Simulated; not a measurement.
# CH3BFI: geometry optimisation

Aim: relax CH3BFI at this level.

Program: an electronic-structure code. Level of theory: RKS r2SCAN0-D4/def2-SVP. These are calculated values, not measurements.

### Step 1. Starting geometry

SMILES `CB(F)I`, 7 atoms, charge 0, spin multiplicity 1.

Atoms are counted from 1 here; the program's logs count them from 0.

Bond lengths: C1–B2 1.562 Å, C1–H5 1.104 Å, C1–H6 1.112 Å, C1–H7 1.112 Å, B2–F3 1.330 Å, B2–I4 2.163 Å. Angles: B2–C1–H5 114.4°, B2–C1–H6 109.0°, B2–C1–H7 109.3°, H5–C1–H6 108.9°, H5–C1–H7 109.1°, H6–C1–H7 105.9°, C1–B2–F3 121.0°, C1–B2–I4 122.9°, F3–B2–I4 116.1°.

Coordinates:

```mol
CH3BFI
  3D, bonds by distance, orders not assigned

  7  6  0  0  0  0  0  0  0  0999 V2000
    0.0544    0.7588   -0.0183 C   0  0
    0.0820   -0.7971    0.1130 B   0  0
    0.9205   -1.3994    0.9516 F   0  0
   -1.2174   -2.0961   -1.0282 I   0  0
   -0.6604    1.1410   -0.7677 H   0  0
   -0.1924    1.2008    0.9722 H   0  0
    1.0744    1.1240   -0.2683 H   0  0
  1  2  8  0
  1  5  8  0
  1  6  8  0
  1  7  8  0
  2  3  8  0
  2  4  8  0
M  END
```

### Step 2. Relaxation

input.yaml

```yaml
crystal:
  periodic: [false, false, false]
  atoms:
    - { symbol: C, position_ang: [0.054432, 0.758802, -0.018279] }
    - { symbol: B, position_ang: [0.082031, -0.797108, 0.112992] }
    - { symbol: F, position_ang: [0.920527, -1.399381, 0.951646] }
    - { symbol: I, position_ang: [-1.217358, -2.096096, -1.028205] }
    - { symbol: H, position_ang: [-0.660414, 1.141027, -0.767657] }
    - { symbol: H, position_ang: [-0.192443, 1.200782, 0.972152] }
    - { symbol: H, position_ang: [1.074425, 1.123974, -0.26835] }
basis:
  gaussian: { orbitals: def2-SVP }
hamiltonian:
  xc: { name: r2SCAN0 }
  dispersion: d4
output:
  forces: true
relax:
  f_tol: 0.003
  max_steps: 120
```

Run with:

```
$ dft run input.yaml --threads 1 --pin off --max-ram 2560MiB --backend cpu --events-out ev --progress --plain --runs-dir out
```

The log of the run, shortened:

```text
Warning: RAYON_NUM_THREADS=1 ignored (pool sized by the plan → 1); use --threads N
[...]
Functional definition: r2SCAN0
[...]
1007 factors; integrals over basis functions are off by at most 3.2e-4 eV
[...]
mean field -12578.85432783 eV, -462.2643702941 hartree, gradient 2.1e-5 eV, S^2 0.000000; 0 other end points of the search recorded, 0 dependent functions left out
[...]
reference -12578.85433415 eV, -462.2643705263 hartree; 24, 24 occupied and 59, 59 virtual orbitals, 1007 factors
relax step   1: F+E_penalty+E_count = -12578.89145902 eV  Δ(F+E_penalty+E_count) = +0.000e0 eV  max|allowed force component| = 5.000e-1 eV/Å  Δτ_max = 0.0000 Å  (25 SCF iters, accepted)
[...]
relax step   9: F+E_penalty+E_count = -12578.91102225 eV  Δ(F+E_penalty+E_count) = -3.986e-5 eV  max|allowed force component| = 4.285e-2 eV/Å  Δτ_max = 0.0046 Å  (23 SCF iters, accepted)
[...]
relax step  17: F+E_penalty+E_count = -12578.91247516 eV  Δ(F+E_penalty+E_count) = -2.469e-4 eV  max|allowed force component| = 7.365e-2 eV/Å  Δτ_max = 0.0302 Å  (31 SCF iters, accepted)
[...]
relax step  25: F+E_penalty+E_count = -12578.91341712 eV  Δ(F+E_penalty+E_count) = -8.160e-5 eV  max|allowed force component| = 2.132e-2 eV/Å  Δτ_max = 0.0214 Å  (30 SCF iters, accepted)
[...]
relax step  31: F+E_penalty+E_count = -12578.91349026 eV  Δ(F+E_penalty+E_count) = -1.401e-6 eV  max|allowed force component| = 2.292e-3 eV/Å  Δτ_max = 0.0040 Å  (22 SCF iters, accepted)
[...]
relax step  32: F+E_penalty+E_count = -12578.91349084 eV  Δ(F+E_penalty+E_count) = -5.749e-7 eV  max|allowed force component| = 2.023e-3 eV/Å  Δτ_max = 0.0035 Å  (23 SCF iters, accepted)
1007 factors; integrals over basis functions are off by at most 2.9e-4 eV
[...]
mean field -12578.87619400 eV, -462.2651738609 hartree, gradient 1.4e-5 eV, S^2 0.000000; 1 other end points of the search recorded, 0 dependent functions left out
[...]
reference -12578.87620033 eV, -462.2651740936 hartree; 24, 24 occupied and 59, 59 virtual orbitals, 1007 factors
Total energy: -12578.91349717 eV, -462.2665447271 hartree
Atom 0 at     0.080776     0.754600    -0.017265 Å, force    -0.000790     0.001273     0.000826 eV/Å
Atom 1 at     0.141041    -0.793363     0.062005 Å, force     0.001038    -0.002023     0.000755 eV/Å
Atom 2 at     1.141326    -1.420166     0.634489 Å, force    -0.001259     0.000805    -0.000826 eV/Å
Atom 3 at    -1.438630    -2.035004    -0.702297 Å, force     0.000330     0.000302     0.000092 eV/Å
Atom 4 at    -0.378749     1.114803    -0.942397 Å, force     0.000696    -0.000071     0.000889 eV/Å
Atom 5 at    -0.556656     1.108221     0.807089 Å, force     0.000982    -0.000209    -0.001333 eV/Å
Atom 6 at     1.072093     1.202909     0.112675 Å, force    -0.000997    -0.000077    -0.000403 eV/Å
Dipole moment:     0.053320     0.385711     0.028518 e Å
```

It took 2.7 min on 1 thread of Arm Neoverse V2, shared host; peak memory 0.19 GiB.

Step by step: (the energy doesn't fall at every step)

| step | energy from step 1 (eV) | largest force component (eV/Å) |
| --- | --- | --- |
| 1 | 0.0000 | 0.5000 |
| 2 | -0.0171 | 0.2176 |
| 3 | -0.0193 | 0.0736 |
| 4 | -0.0194 | 0.0210 |
| 5 | -0.0195 | 0.0073 |
| 6 | -0.0195 | 0.0043 |
| 7 | -0.0195 | 0.0171 |
| 8 | -0.0195 | 0.0419 |
| 9 | -0.0196 | 0.0428 |
| 10 | -0.0197 | 0.0562 |
| 11 | -0.0197 | 0.0535 |
| 12 | -0.0200 | 0.0662 |
| 13 | -0.0190 | 0.1560 |
| 14 | -0.0202 | 0.0658 |
| 15 | -0.0204 | 0.0623 |
| 16 | -0.0208 | 0.0663 |
| 17 | -0.0210 | 0.0737 |
| 18 | -0.0213 | 0.0638 |
| 19 | -0.0216 | 0.0381 |
| 20 | -0.0152 | 0.2836 |
| 21 | -0.0182 | 0.3239 |
| 22 | -0.0218 | 0.0055 |
| 23 | -0.0218 | 0.0128 |
| 24 | -0.0219 | 0.0437 |
| 25 | -0.0220 | 0.0213 |
| 26 | -0.0220 | 0.0113 |
| 27 | -0.0220 | 0.0183 |
| 28 | -0.0220 | 0.0152 |
| 29 | -0.0220 | 0.0069 |
| 30 | -0.0220 | 0.0012 |
| 31 | -0.0220 | 0.0023 |
| 32 | -0.0220 | 0.0020 |

Bond lengths before and after, largest changes first:

| bond | before (Å) | after (Å) | change (Å) |
| --- | --- | --- | --- |
| B2–F3 | 1.330 | 1.312 | -0.018 |
| C1–H7 | 1.112 | 1.096 | -0.016 |
| B2–I4 | 2.163 | 2.150 | -0.013 |
| C1–H6 | 1.112 | 1.100 | -0.012 |
| C1–B2 | 1.562 | 1.551 | -0.011 |
| C1–H5 | 1.104 | 1.094 | -0.010 |

### Step 3. What came out

```
             quantity      value
        energy gained  0.0220 eV
root mean square move    0.326 Å
        dipole moment     1.88 D
```

In words: Bond lengths: C1–B2 1.551 Å, C1–H5 1.094 Å, C1–H6 1.100 Å, C1–H7 1.096 Å, B2–F3 1.312 Å, B2–I4 2.150 Å. Angles: B2–C1–H5 112.8°, B2–C1–H6 107.8°, B2–C1–H7 111.5°, H5–C1–H6 106.5°, H5–C1–H7 110.2°, H6–C1–H7 107.7°, C1–B2–F3 121.9°, C1–B2–I4 122.0°, F3–B2–I4 116.1°. No frequencies were computed here.
